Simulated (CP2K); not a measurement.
# GFN2-xTB run of B2H2Cl2F2 (SMILES F[BH-]1[Cl+][BH-](F)[Cl+]1)

What is the energy difference between two shapes of B2H2Cl2F2 at GFN2-xTB? 

The calculation is run with CP2K 2026.2.

3 further runs of the same task are left out: 2 that didn't finish, 1 set aside as unsound or not needed.

**1. The molecule**

B2H2Cl2F2 has 8 atoms, charge 0, and is taken as a singlet. SMILES: `F[BH-]1[Cl+][BH-](F)[Cl+]1`. Geometry: relaxed at GFN2-xTB.

Bond lengths: F1–B2 1.336 Å, B2–Cl3 1.932 Å, Cl3–B4 1.932 Å, B4–F5 1.335 Å, B2–Cl6 1.931 Å, B4–Cl6 1.931 Å, B2–H7 1.175 Å, B4–H8 1.175 Å. Some angles: F1–B2–Cl3 109.2°, F1–B2–Cl6 109.2°, Cl3–B2–Cl6 93.2°, B2–Cl3–B4 86.8°, Cl3–B4–F5 109.4°, Cl3–B4–Cl6 93.2°, F5–B4–Cl6 109.5°, B2–Cl6–B4 86.8°, F1–B2–H7 116.8°, Cl3–B2–H7 112.9°.

**2. Energy and forces at GFN2-xTB**

calc.inp

```
&GLOBAL
   PROJECT_NAME calc
   RUN_TYPE ENERGY_FORCE
   PRINT_LEVEL MEDIUM
&END

&FORCE_EVAL
   METHOD Quickstep
   &DFT
      &QS
         METHOD XTB
         EPS_DEFAULT 1.0E-10
         &XTB
            GFN_TYPE TBLITE
            &TBLITE
               METHOD GFN2
            &END
            CHECK_ATOMIC_CHARGES F
         &END
      &END
      &POISSON
         PERIODIC NONE
         POISSON_SOLVER ANALYTIC
      &END
      &SCF
         SCF_GUESS ATOMIC
         EPS_SCF 1.0E-06
         MAX_SCF 150
         ADDED_MOS 8
         &DIAGONALIZATION
            ALGORITHM STANDARD
         &END
         &MIXING
            METHOD DIRECT_P_MIXING
            ALPHA 0.4
         &END
         &SMEAR ON
            METHOD FERMI_DIRAC
            ELECTRONIC_TEMPERATURE [K] 300
         &END
      &END
      &PRINT
         &MOMENTS
            PERIODIC F
            REFERENCE COM
            MAX_MOMENT 1
         &END
         &MO ON
            ENERGIES T
            OCCUPATION_NUMBERS T
            NDIGITS 6
            &EACH
               QS_SCF 0
            &END
            ADD_LAST NUMERIC
         &END
         &HIRSHFELD OFF
         &END
      &END
   &END
   &SUBSYS
      &CELL
         ABC 16.3 14.6 15
         PERIODIC NONE
      &END
      &COORD
         F      9.255860     6.001280     8.990785
         B      9.268880     7.029530     8.138105
         Cl     8.516850     6.465380     6.450825
         B      7.001030     7.584970     6.876395
         F      6.940380     8.598720     6.009215
         Cl     7.784360     8.199860     8.531165
         H     10.286090     7.604050     8.016285
         H      6.013910     6.969170     7.041425
      &END
   &END
   &PRINT
      &FORCES ON
      &END
   &END
&END
```

Run with:

```
OMP_NUM_THREADS=1 cp2k.psmp -i calc.inp -o calc.out
```

Standard output:

```text
CP2K| version string:                                       CP2K version 2026.2
[...]
 GLOBAL| Method name                                                        CP2K
[...]
 GLOBAL| Run type                                                   ENERGY_FORCE
[...]
                             - Atoms:                                          8
[...]
                             - Spherical basis functions:                     36
[...]
 Number of electrons:                                                         36
[...]
  *** SCF run converged in    16 steps ***
[...]
  Fermi energy:                                                -0.22011648844269
[...]
 TB_DIPOLE| Moment [Debye]          0.07805113       0.01666055       0.01956777
 TB_DIPOLE| Derivative [a.u.]       0.00000000       0.00000000       0.00000000
[...]
 ENERGY| Total FORCE_EVAL ( QS ) energy [hartree]            -22.227050179837768
 FORCES| Atomic forces [hartree/bohr]
 FORCES|   Atom     x               y               z               |f|
 FORCES|      1  5.51974423E-05  1.53483119E-04 -1.03262442E-04   1.93046516E-04
 FORCES|      2 -4.10085524E-04 -3.18246824E-04  1.22483204E-05   5.19231354E-04
 FORCES|      3 -1.03055482E-04  1.27863432E-04  2.38929667E-04   2.89925638E-04
 FORCES|      4  2.27543093E-04  2.10578374E-04 -2.18649823E-04   3.79376931E-04
 FORCES|      5  1.04067419E-04 -1.50362841E-04  2.02762581E-04   2.73041528E-04
 FORCES|      6  1.39336806E-05 -1.52262566E-04 -1.47154865E-04   2.12208837E-04
 FORCES|      7  1.78507665E-04  1.95029872E-04 -5.75994319E-05   2.70590709E-04
 FORCES|      8 -6.61082947E-05 -6.60825656E-05  7.27259918E-05   1.18432605E-04
 FORCES| Sum     1.84314369E-17  1.16253578E-16 -4.93989615E-17
 FORCES| Total atomic force                                       1.27651360E-16
[...]
```

Wall time 1.2 s (1 thread of Intel Xeon Platinum 8488C (Sapphire Rapids), shared host); peak memory 0.19 GiB.

**3. The distorted shape**

qs.inp

```
&GLOBAL
  PROJECT qs
  RUN_TYPE ENERGY_FORCE
  PRINT_LEVEL MEDIUM
&END
&FORCE_EVAL
  METHOD Quickstep
  &DFT
    &QS
      METHOD XTB
      EPS_DEFAULT 1.0E-10
      &XTB
        GFN_TYPE TBLITE
        &TBLITE
          METHOD GFN2
        &END
        CHECK_ATOMIC_CHARGES F
      &END
    &END
    &POISSON
      PERIODIC NONE
      POISSON_SOLVER ANALYTIC
    &END
    &SCF
      SCF_GUESS ATOMIC
      EPS_SCF 1.0E-06
      MAX_SCF 150
      ADDED_MOS 8
      &DIAGONALIZATION
        ALGORITHM STANDARD
      &END
      &MIXING
        METHOD DIRECT_P_MIXING
        ALPHA 0.4
      &END
      &SMEAR ON
        METHOD FERMI_DIRAC
        ELECTRONIC_TEMPERATURE [K] 300
      &END
    &END
    &PRINT
      &MOMENTS
        PERIODIC F
        REFERENCE COM
        MAX_MOMENT 1
      &END
      &MO ON
        ENERGIES T
        OCCUPATION_NUMBERS T
        NDIGITS 6
        &EACH
          QS_SCF 0
        &END
        ADD_LAST NUMERIC
      &END
      &HIRSHFELD OFF
      &END
    &END
  &END
  &SUBSYS
    &CELL
      ABC 16.2 14.6 15.2
      PERIODIC NONE
    &END
    &COORD
      F      9.199926     6.012340     9.194944
      B      9.191292     7.203080     8.106930
      Cl     8.392392     6.591230     6.542085
      B      6.923900     7.654446     6.927170
      F      6.845200     8.587660     6.005056
      Cl     7.740548     8.262958     8.677237
      H     10.222583     7.710300     8.159509
      H      5.977416     6.978712     7.037716
    &END
  &END
  &PRINT
    &FORCES ON
    &END
  &END
&END
```

Run with:

```
OMP_NUM_THREADS=1 cp2k.psmp -i qs.inp -o qs.out
```

Standard output:

```text
CP2K| version string:                                       CP2K version 2026.2
[...]
 GLOBAL| Method name                                                        CP2K
[...]
 GLOBAL| Run type                                                   ENERGY_FORCE
[...]
                             - Atoms:                                          8
[...]
                             - Spherical basis functions:                     36
[...]
 Number of electrons:                                                         36
[...]
  *** SCF run converged in    17 steps ***
[...]
  Fermi energy:                                                -0.23662555507336
[...]
 TB_DIPOLE| Moment [Debye]         -0.39561977       1.07322030      -1.47221998
 TB_DIPOLE| Derivative [a.u.]       0.00000000       0.00000000       0.00000000
[...]
 ENERGY| Total FORCE_EVAL ( QS ) energy [hartree]            -22.198282608008331
 FORCES| Atomic forces [hartree/bohr]
 FORCES|   Atom     x               y               z               |f|
 FORCES|      1 -3.73000524E-04  4.20144597E-02 -4.49301282E-02   6.15147980E-02
 FORCES|      2 -1.35086149E-02 -4.66558649E-02  4.93360580E-02   6.92336553E-02
 FORCES|      3  2.12224353E-02 -6.74972391E-03  4.10091210E-03   2.26443815E-02
 FORCES|      4 -3.46167114E-03 -1.16749140E-02  8.40058646E-03   1.47938040E-02
 FORCES|      5 -3.13847553E-04  1.83177154E-02 -3.32041701E-03   1.86188712E-02
 FORCES|      6 -4.51643455E-03  2.40176066E-05 -1.47669039E-02   1.54421568E-02
 FORCES|      7  7.49078595E-03  2.80521240E-03 -6.30624374E-03   1.01857646E-02
 FORCES|      8 -6.53965256E-03  1.91909766E-03  7.48613624E-03   1.01238445E-02
 FORCES| Sum     1.09287579E-16  1.21430643E-17 -7.71951947E-17
 FORCES| Total atomic force                                       1.34351505E-16
[...]
```

Wall time 1.2 s (1 thread of Intel Xeon Platinum 8488C (Sapphire Rapids), shared host); peak memory 0.19 GiB.

**4. Outcome**

Level: GFN2-xTB.

```
                                                  quantity         value
                                 first shape: total energy  -22.22705 Eh
    first shape: dipole moment (from atomic charges alone)        0.08 D
                                  first shape: HOMO energy     -12.35 eV
                                  first shape: LUMO energy      -5.11 eV
                                first shape: HOMO–LUMO gap       7.23 eV
                     first shape: largest force on an atom    0.027 eV/Å
                             distorted shape: total energy  -22.19828 Eh
distorted shape: dipole moment (from atomic charges alone)        1.86 D
                              distorted shape: HOMO energy     -12.28 eV
                              distorted shape: LUMO energy      -5.56 eV
                            distorted shape: HOMO–LUMO gap       6.72 eV
                 distorted shape: largest force on an atom    3.560 eV/Å
                    energy change with the atoms displaced      0.783 eV
```

With the atoms displaced the energy rises by 0.78 eV (18.1 kcal/mol). The dipole (first shape) comes from point charges on the atoms alone, without atomic dipoles, so it is partial. The dipole (distorted shape) comes from point charges on the atoms alone, without atomic dipoles, so it is partial.
